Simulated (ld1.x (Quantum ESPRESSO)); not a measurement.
# Changing the settings of an ultrasoft potential for C

One potential is built and tested. Then one design choice at a time is changed, to learn what it costs or gains.

The numbers are computed with ld1.x (Quantum ESPRESSO) 7.5 (LDA (PZ), non-relativistic, spin-unpolarised reference atom).

1 further run of the same task is left out (it didn't finish).

## (1) The atom and the settings

Typed settings, in words:

```json
{"element": "carbon (C, Z = 6)", "type": "ultrasoft", "frozen core": "none", "valence charge": "6", "reference configuration": "1s2 2s1.5 2p2.5", "partial waves": "1s (bound): rcut 0.55, rcutus 0.60 bohr; 2s (bound): rcut 0.55, rcutus 0.60 bohr; 2p (bound): rcut 2.30, rcutus 2.95 bohr; 2p channel at 0.15 Ry: rcut 2.30, rcutus 2.95 bohr", "local potential": "all-electron potential smoothed inside 1.10 bohr (lloc = -1)", "core correction": "not asked for", "augmentation charge": "built from norm-conserving waves at rcut, not smoothed further"}
```

An earlier all-electron run gives the scale for the radii.

All-electron outer shells of the reference configuration (LDA (PZ), non-relativistic, ld1.x):

```tsv
shell	level (eV)	outermost node (bohr)	outermost maximum (bohr)
1s	-271.12	–	0.18
2s	-13.86	0.38	1.22
2p	-5.63	–	1.19
```

## (2) The first potential

C.in reads:

```
 &input
   title='C', zed=6., rel=0, dft='PZ', iswitch=3,
   config='[He] 2s1.5 2p2.5',
   nld=2, rlderiv=3.20, eminld=-22.0, emaxld=5.0, deld=0.1
 /
 &inputp
   pseudotype=3, tm=.true., lloc=-1, rcloc=1.10,
   nlcc=.false.,
   file_pseudopw='C.UPF', file_wfcaegen='ae.wfc', file_wfcncgen='nc.wfc', file_beta='beta', file_chi='chi', file_wfcusgen='us.wfc'
 /
4
1S  1  0   2.00   0.00  0.55  0.60  0.0
2S  2  0   1.50   0.00  0.55  0.60  0.0
2P  2  1   2.50   0.00  2.30  2.95  0.0
2P  2  1   0.00   0.15  2.30  2.95  0.0
 &test
   configts(1)='1s2 2s1.5 2p2.5'
 /
```

The run is started by

```
ld1.x < C.in > C.out
```

What the program wrote to C.out (without the banner and most projector matrices):

```text
     Program LD1 v.7.5
     --------------------------- All-electron run ----------------------------

     C

     atomic number is  6.00
     dft =PZ   lsd =0 sic =0 latt =0  beta=0.20 tr2=1.0E-14
     Exchange-correlation= PZ
                           (   1   1   0   0   0   0   0)
     mesh =1073 r(mesh) = 100.30751 a.u. xmin = -7.00 dx = 0.01250
     1 Ry =  13.60569312 eV

     n l     nl                  e(Ry)          e(Ha)          e(eV)
     1 0     1S 1( 2.00)       -19.9271        -9.9635      -271.1216
     2 0     2S 1( 1.50)        -1.0185        -0.5093       -13.8579
     2 1     2P 1( 2.50)        -0.4139        -0.2069        -5.6311

     final scf error:  3.3E-15 reached in  26 iterations

     Etot =     -74.546520 Ry,     -37.273260 Ha,   -1014.257079 eV

     Ekin =      74.075396 Ry,      37.037698 Ha,    1007.847105 eV
     Encl =    -174.323553 Ry,     -87.161776 Ha,   -2371.792762 eV
     Eh   =      35.108464 Ry,      17.554232 Ha,     477.674989 eV
     Exc  =      -9.406828 Ry,      -4.703414 Ha,    -127.986410 eV

     normalization and overlap integrals

     s(1S/1S) =  1.000000  <r> =   0.2727  <r2> =    0.1008  r(max) =   0.1752
     s(2S/2S) =  1.000000  <r> =   1.5803  <r2> =    3.0279  r(max) =   1.2162
     s(2P/2P) =  1.000000  <r> =   1.7833  <r2> =    4.1670  r(max) =   1.1862

     ------------------------ End of All-electron run ------------------------

     --------------------- Generating US pseudopotential ---------------------

      Generating local potential from pseudized AE potential:
      Matching radius rcloc =   1.1000

      Local pseudo, rcloc= 1.087 Estimated cut-off energy=    20.18 Ry

      Wfc   1S  rcut= 0.553  Using Troullier-Martins method
      Wfc-us  1S rcutus= 0.596  Estimated cut-off energy=   146.86 Ry

      Wfc   2S  rcut= 0.553  Using Troullier-Martins method
      Wfc-us  2S rcutus= 0.596  Estimated cut-off energy=   321.08 Ry

      Wfc   2P  rcut= 2.301  Using Troullier-Martins method
      Wfc-us  2P rcutus= 2.954  Estimated cut-off energy=     9.30 Ry

      Wfc   2P  rcut= 2.301  Using Troullier-Martins method
      Wfc-us  2P rcutus= 2.954  Estimated cut-off energy=    17.79 Ry

       Warning: n=1, l=0 expected 0 nodes, found 1
       Setting wfc to zero for this iteration
       (This warning will only be printed once per wavefunction)

     ------------------- End of pseudopotential generation -------------------

     [... the all-electron block is printed once more ...]


     Computing logarithmic derivative in   3.20435
       Zero norm: self consistency problem; state:  1 (l=  0, j=0.0)

       Warning: n=2, l=1 expected 0 nodes, found 1
       Setting wfc to zero for this iteration
       (This warning will only be printed once per wavefunction)

     Computing logarithmic derivative in   3.20435
     Computing the partial wave expansion
     R is outside the sphere for l=    0 j= 0.00
     R is outside the sphere for l=    0 j= 0.00
     R is outside the sphere for l=    1 j= 0.00
     R is outside the sphere for l=    1 j= 0.00

     ---------------------- Testing the pseudopotential ----------------------

     C

     atomic number is  6.00   valence charge is  6.00
     dft =PZ   lsd =0 sic =0 latt =0  beta=0.20 tr2=1.0E-14
     mesh =1073 r(mesh) = 100.30751 xmin = -7.00 dx = 0.01250

     n l     nl             e AE (Ry)        e PS (Ry)    De AE-PS (Ry)
     1 0     1S   1( 2.00)      -19.92707      -20.37711        0.45003  !
     2 0     2S   1( 1.50)       -1.01854       -0.73436       -0.28417  !
     2 1     2P   1( 2.50)       -0.41388       -0.52527        0.11139  !

     eps = 1.7E-15  iter = 26

     Etot =     -74.546520 Ry,     -37.273260 Ha,   -1014.257079 eV
     Etotps =   -72.580650 Ry,     -36.290325 Ha,    -987.510048 eV

     Ekin =      20.754490 Ry,      10.377245 Ha,     282.379218 eV
     Encl =     -84.940994 Ry,     -42.470497 Ha,   -1155.681103 eV
     Ehrt =      32.134194 Ry,      16.067097 Ha,     437.207976 eV
     Ecxc =      -8.622290 Ry,      -4.311145 Ha,    -117.312235 eV
     Epseu=     -31.906048 Ry,     -15.953024 Ha,    -434.103903 eV

     ---------------------- End of pseudopotential test ----------------------
```

It took 2.8 s on 1 thread, shared host. (Generation and the later configuration tests together.)

Partial waves on a coarse radial grid (AE all-electron, PS pseudo):

```csv
r (bohr),2p AE,2p PS
0.148,0.0920,0.0094
0.295,0.2527,0.0366
0.443,0.4061,0.0800
0.590,0.5273,0.1358
0.738,0.6146,0.2007
0.885,0.6701,0.2692
1.033,0.6998,0.3376
1.180,0.7090,0.4006
1.328,0.7030,0.4552
1.475,0.6861,0.4978
1.623,0.6615,0.5274
1.770,0.6322,0.5429
1.918,0.5995,0.5452
2.065,0.5655,0.5358
2.213,0.5308,0.5168
2.360,0.4965,0.4912
2.508,0.4627,0.4614
2.655,0.4302,0.4301
2.802,0.3991,0.3991
2.950,0.3693,0.3693
3.098,0.3411,0.3411
3.245,0.3148,0.3148
3.393,0.2899,0.2899
3.540,0.2668,0.2668
3.688,0.2451,0.2451
3.835,0.2251,0.2251
```

## (3) Testing the new file in other configurations

C.test.in reads:

```
 &input
   title='C', zed=6., rel=0, dft='PZ', iswitch=2,
   config='[He] 2s1.5 2p2.5'
 /
 &test
   file_pseudo='C.UPF', nconf=10,
   configts(1)='1s2 2s1.5 2p2.5',
   configts(2)='1s2 2s2 2p2',
   configts(3)='1s2 2s2 2p1',
   configts(4)='1s2 2s2 2p0',
   configts(5)='1s2 2s1 2p2',
   configts(6)='1s2 2s2 2p1.5',
   configts(7)='1s1 2s2 2p2',
   configts(8)='1s2 2s1 2p0',
   configts(9)='1s2 2s1.5 2p2.5', lsdts(9)=1,
   configts(10)='1s2 2s2 2p2', lsdts(10)=1
 /
```

The run is started by

```
ld1.x < C.test.in > C.test.out
```

C.test.out, the pseudopotential blocks, each with the warnings that came before it:

```text
     Warning: n=1, l=0 expected 0 nodes, found 1
     Warning: n=2, l=1 expected 0 nodes, found 1
     ---------------------- Testing the pseudopotential ----------------------

     C

     atomic number is  6.00   valence charge is  6.00
     dft =PZ   lsd =0 sic =0 latt =0  beta=0.20 tr2=1.0E-14
     mesh =1073 r(mesh) = 100.30751 xmin = -7.00 dx = 0.01250

     n l     nl             e AE (Ry)        e PS (Ry)    De AE-PS (Ry)
     1 0     1S   1( 2.00)      -19.92707      -20.37711        0.45004  !
     2 0     2S   1( 1.50)       -1.01854       -0.73436       -0.28417  !
     2 1     2P   1( 2.50)       -0.41388       -0.52527        0.11139  !

     eps = 3.9E-15  iter = 23

     Etot =     -74.546520 Ry,     -37.273260 Ha,   -1014.257079 eV
     Etotps =   -72.580650 Ry,     -36.290325 Ha,    -987.510053 eV

     Ekin =      20.754490 Ry,      10.377245 Ha,     282.379217 eV
     Encl =     -84.940995 Ry,     -42.470497 Ha,   -1155.681110 eV
     Ehrt =      32.134194 Ry,      16.067097 Ha,     437.207980 eV
     Ecxc =      -8.622290 Ry,      -4.311145 Ha,    -117.312236 eV
     Epseu=     -31.906048 Ry,     -15.953024 Ha,    -434.103904 eV

     ---------------------- End of pseudopotential test ----------------------

     ---------------------- Testing the pseudopotential ----------------------

     C

     [...]
     n l     nl             e AE (Ry)        e PS (Ry)    De AE-PS (Ry)
     1 0     1S   1( 2.00)      -19.89571      -20.44694        0.55123  !
     2 0     2S   1( 2.00)       -1.00195       -0.74878       -0.25317  !
     2 1     2P   1( 2.00)       -0.39860       -0.54443        0.14583  !

     eps = 4.1E-15  iter = 20

     Etot =     -74.848524 Ry,     -37.424262 Ha,   -1018.366055 eV
     Etotps =   -72.684000 Ry,     -36.342000 Ha,    -988.916201 eV
     dEtot_ae =      -0.302004 Ry
     dEtot_ps =      -0.103350 Ry,   Delta E=      -0.198654 Ry

     [...]
     ---------------------- End of pseudopotential test ----------------------

     ---------------------- Testing the pseudopotential ----------------------

     C

     [...]
     n l     nl             e AE (Ry)        e PS (Ry)    De AE-PS (Ry)
     1 0     1S   1( 2.00)      -20.99951      -21.65077        0.65127  !
     2 0     2S   1( 2.00)       -1.88106       -1.59495       -0.28612  !
     2 1     2P   1( 1.00)       -1.25871       -1.43296        0.17425  !

     eps = 3.1E-15  iter = 27

     Etot =     -74.040663 Ry,     -37.020332 Ha,   -1007.374544 eV
     Etotps =   -71.706857 Ry,     -35.853429 Ha,    -975.621491 eV
     dEtot_ae =       0.505857 Ry
     dEtot_ps =       0.873793 Ry,   Delta E=      -0.367936 Ry

     [...]
     ---------------------- End of pseudopotential test ----------------------

     ---------------------- Testing the pseudopotential ----------------------

     C

     [...]
     n l     nl             e AE (Ry)        e PS (Ry)    De AE-PS (Ry)
     1 0     1S   1( 2.00)      -22.47915      -23.03020        0.55105  !
     2 0     2S   1( 2.00)       -2.95128       -2.54226       -0.40903  !
     2 1     2P   1( 0.00)       -2.34087       -2.34087        0.00000

     eps = 3.1E-17  iter =  9

     Etot =     -72.257381 Ry,     -36.128691 Ha,    -983.111752 eV
     Etotps =   -69.785284 Ry,     -34.892642 Ha,    -949.477158 eV
     dEtot_ae =       2.289139 Ry
     dEtot_ps =       2.795366 Ry,   Delta E=      -0.506227 Ry

     [...]
     ---------------------- End of pseudopotential test ----------------------

     Warning: convergence not achieved
     ---------------------- Testing the pseudopotential ----------------------

     C

     [...]
     n l     nl             e AE (Ry)        e PS (Ry)    De AE-PS (Ry)
     1 0     1S   1( 2.00)      -21.00941      -21.45673        0.44732  !
     2 0     2S   1( 1.00)       -1.88749       -1.55893       -0.32856  !
     2 1     2P   1( 2.00)       -1.26372       -1.38837        0.12465  !

     eps = 6.6E-03  iter =201

     Etot =     -73.417606 Ry,     -36.708803 Ha,    -998.897423 eV
     Etotps =   -71.623638 Ry,     -35.811819 Ha,    -974.489237 eV
     dEtot_ae =       1.128914 Ry
     dEtot_ps =       0.957012 Ry,   Delta E=       0.171902 Ry

     [...]
     ---------------------- End of pseudopotential test ----------------------

     ---------------------- Testing the pseudopotential ----------------------

     C

     [...]
     n l     nl             e AE (Ry)        e PS (Ry)    De AE-PS (Ry)
     1 0     1S   1( 2.00)      -20.39736      -21.02907        0.63171  !
     2 0     2S   1( 2.00)       -1.41380       -1.15489       -0.25892  !
     2 1     2P   1( 1.50)       -0.79752       -0.97132        0.17380  !

     eps = 8.1E-15  iter = 24

     Etot =     -74.552295 Ry,     -37.276147 Ha,   -1014.335644 eV
     Etotps =   -72.306746 Ry,     -36.153373 Ha,    -983.783390 eV
     dEtot_ae =      -0.005774 Ry
     dEtot_ps =       0.273905 Ry,   Delta E=      -0.279679 Ry

     [...]
     ---------------------- End of pseudopotential test ----------------------

     BEWARE! Errors in PS-KS equations
     Warning: n=2, l=0 expected 1 nodes, found 2
     ---------------------- Testing the pseudopotential ----------------------

     C

     [...]
     n l     nl             e AE (Ry)        e PS (Ry)    De AE-PS (Ry)
     1 0     1S   1( 1.00)      -24.47523      -31.56261        7.08738  !
     2 0     2S   1( 2.00)       -2.17641       -1.72776       -0.44865  !
     2 1     2P   1( 2.00)       -1.57686       -1.74502        0.16816  !

     eps = 1.8E-15  iter = 20

     Etot =     -52.697772 Ry,     -26.348886 Ha,    -716.989720 eV
     Etotps =   -41.050099 Ry,     -20.525050 Ha,    -558.515050 eV
     dEtot_ae =      21.848748 Ry
     dEtot_ps =      31.530551 Ry,   Delta E=      -9.681803 Ry

     [...]
     ---------------------- End of pseudopotential test ----------------------

     ---------------------- Testing the pseudopotential ----------------------

     C

     [...]
     n l     nl             e AE (Ry)        e PS (Ry)    De AE-PS (Ry)
     1 0     1S   1( 2.00)      -24.17947      -24.38004        0.20057  !
     2 0     2S   1( 1.00)       -4.10449       -3.50030       -0.60419  !
     2 1     2P   1( 0.00)       -3.53359       -3.56257        0.02898  !

     eps = 4.7E-16  iter =  9

     Etot =     -68.733239 Ry,     -34.366620 Ha,    -935.163361 eV
     Etotps =   -66.765029 Ry,     -33.382515 Ha,    -908.384500 eV
     dEtot_ae =       5.813281 Ry
     dEtot_ps =       5.815621 Ry,   Delta E=      -0.002340 Ry

     [...]
     ---------------------- End of pseudopotential test ----------------------

     ---------------------- Testing the pseudopotential ----------------------

     C

     [...]
     n l     nl             e AE (Ry)        e PS (Ry)    De AE-PS (Ry)
     1 0     1S   1( 1.00)      -19.88932      -20.36503        0.47572  !
     2 0     2S   1( 1.00)       -1.09510       -0.81867       -0.27643  !
     2 1     2P   1( 2.50)       -0.48372       -0.61911        0.13539  !
     1 0     1S   2( 1.00)      -19.78204      -20.31423        0.53218  !
     2 0     2S   2( 0.50)       -0.79219       -0.54965       -0.24254  !
     2 1     2P   2( 0.00)       -0.21516       -0.27971        0.06455  !

     eps = 2.8E-15  iter = 16

     Etot =     -74.746610 Ry,     -37.373305 Ha,   -1016.979432 eV
     Etotps =   -72.791053 Ry,     -36.395527 Ha,    -990.372732 eV
     dEtot_ae =      -0.200089 Ry
     dEtot_ps =      -0.210403 Ry,   Delta E=       0.010314 Ry

     [...]
     ---------------------- End of pseudopotential test ----------------------

     ---------------------- Testing the pseudopotential ----------------------

     C

     [...]
     n l     nl             e AE (Ry)        e PS (Ry)    De AE-PS (Ry)
     1 0     1S   1( 1.00)      -19.88159      -20.46515        0.58356  !
     2 0     2S   1( 1.00)       -1.05892       -0.81412       -0.24480  !
     2 1     2P   1( 2.00)       -0.45169       -0.61983        0.16815  !
     1 0     1S   2( 1.00)      -19.81461      -20.42720        0.61259  !
     2 0     2S   2( 1.00)       -0.87736       -0.64397       -0.23339  !
     2 1     2P   2( 0.00)       -0.28506       -0.37057        0.08552  !

     eps = 5.8E-15  iter = 19

     Etot =     -74.931478 Ry,     -37.465739 Ha,   -1019.494688 eV
     Etotps =   -72.780591 Ry,     -36.390296 Ha,    -990.230391 eV
     dEtot_ae =      -0.384957 Ry
     dEtot_ps =      -0.199941 Ry,   Delta E=      -0.185016 Ry

     [...]
     ---------------------- End of pseudopotential test ----------------------
```

2 tests gave no usable energy difference (1s2 2s1 2p2; 1s1 2s2 2p2).

Energies count from the reference configuration 1s2 2s1.5 2p2.5; the error is all-electron less pseudo. Spin-polarised rows fill open shells by Hund's rule and count from the unpolarised reference.

| valence configuration | charge | ΔE all-electron (eV) | error AE − PS (meV) |
| --- | --- | --- | --- |
| 1s2 2s2 2p2 | 0 | -4.109 | -2703 |
| 1s2 2s2 2p1 | +1 | 6.883 | -5006 |
| 1s2 2s2 2p0 | +2 | 31.145 | -6888 |
| 1s2 2s2 2p1.5 | +0.5 | -0.079 | -3805 |
| 1s2 2s1 2p0 | +3 | 79.094 | -32 |
| 1s2 2s1.5 2p2.5 (spin-polarised) | 0 | -2.722 | +140 |
| 1s2 2s2 2p2 (spin-polarised) | 0 | -5.238 | -2517 |

## (4) Logarithmic derivatives

Taken from the files of the generation run. The phase is arctan(r·u′/u) with u = r·R, unwrapped, with energies in Ry. A pole is an energy at which the radial function vanishes at the test radius. The pseudo phase is shifted by a multiple of π to meet the all-electron one at the reference energy. Levels narrower than the energy grid can be missing from the poles. Left out: p, where the overlap operator is not positive , so their phases aren't trusted. The last column is the largest difference on the grid between −1 and +1 Ry.

| channel | radius (bohr) | reference (Ry) | poles AE | poles PS | window around the reference with phases within 0.05 rad (Ry) | largest difference near zero (rad) |
| --- | --- | --- | --- | --- | --- | --- |
| s | 3.20 | -1.02 | -0.90, 2.65 | -0.51, 3.39 | not even at the reference energy | 2.944 |

Phases (rad) along the scan:

```csv
E (Ry),s AE,s PS
-22.00,1.504,-1.638
-20.80,1.502,-1.640
-19.60,1.500,-1.642
-18.40,1.497,-1.644
-17.20,1.495,-1.647
-16.00,1.492,-1.650
-14.80,1.489,-1.653
-13.60,1.485,-1.657
-12.40,1.481,-1.661
-11.20,1.476,-1.666
-10.00,1.470,-1.671
-8.80,1.463,-1.678
-7.60,1.455,-1.687
-6.40,1.444,-1.698
-5.20,1.429,-1.713
-4.00,1.406,-1.736
-2.80,1.367,-1.776
-1.60,1.244,-1.888
-0.40,-1.845,-4.788
0.80,-3.305,-5.386
2.00,-4.609,-7.591
3.20,-4.776,-7.835
4.40,-4.990,-7.948
```

## (5) Cutoff and ghost test in a Bessel basis

This step uses the generator's waves and projectors in a separate script. Basis: spherical Bessel functions vanishing at 20 bohr, q² up to the cutoff; potential fixed at the reference.

Even at 400 Ry an occupied level stays 19594 mRy from its reference, so no cutoffs are read; the levels have long settled, so the basis size isn't the cause: the level found isn't the valence state, or the test fails for this file. The basis also finds an s level at -54.88 Ry, below the valence levels, which may be a ghost. The overlap operator is not positive in p (lowest eigenvalue -2.462), so the test is not defined there. The ghost test is not conclusive.

[end of part 1 of 2]
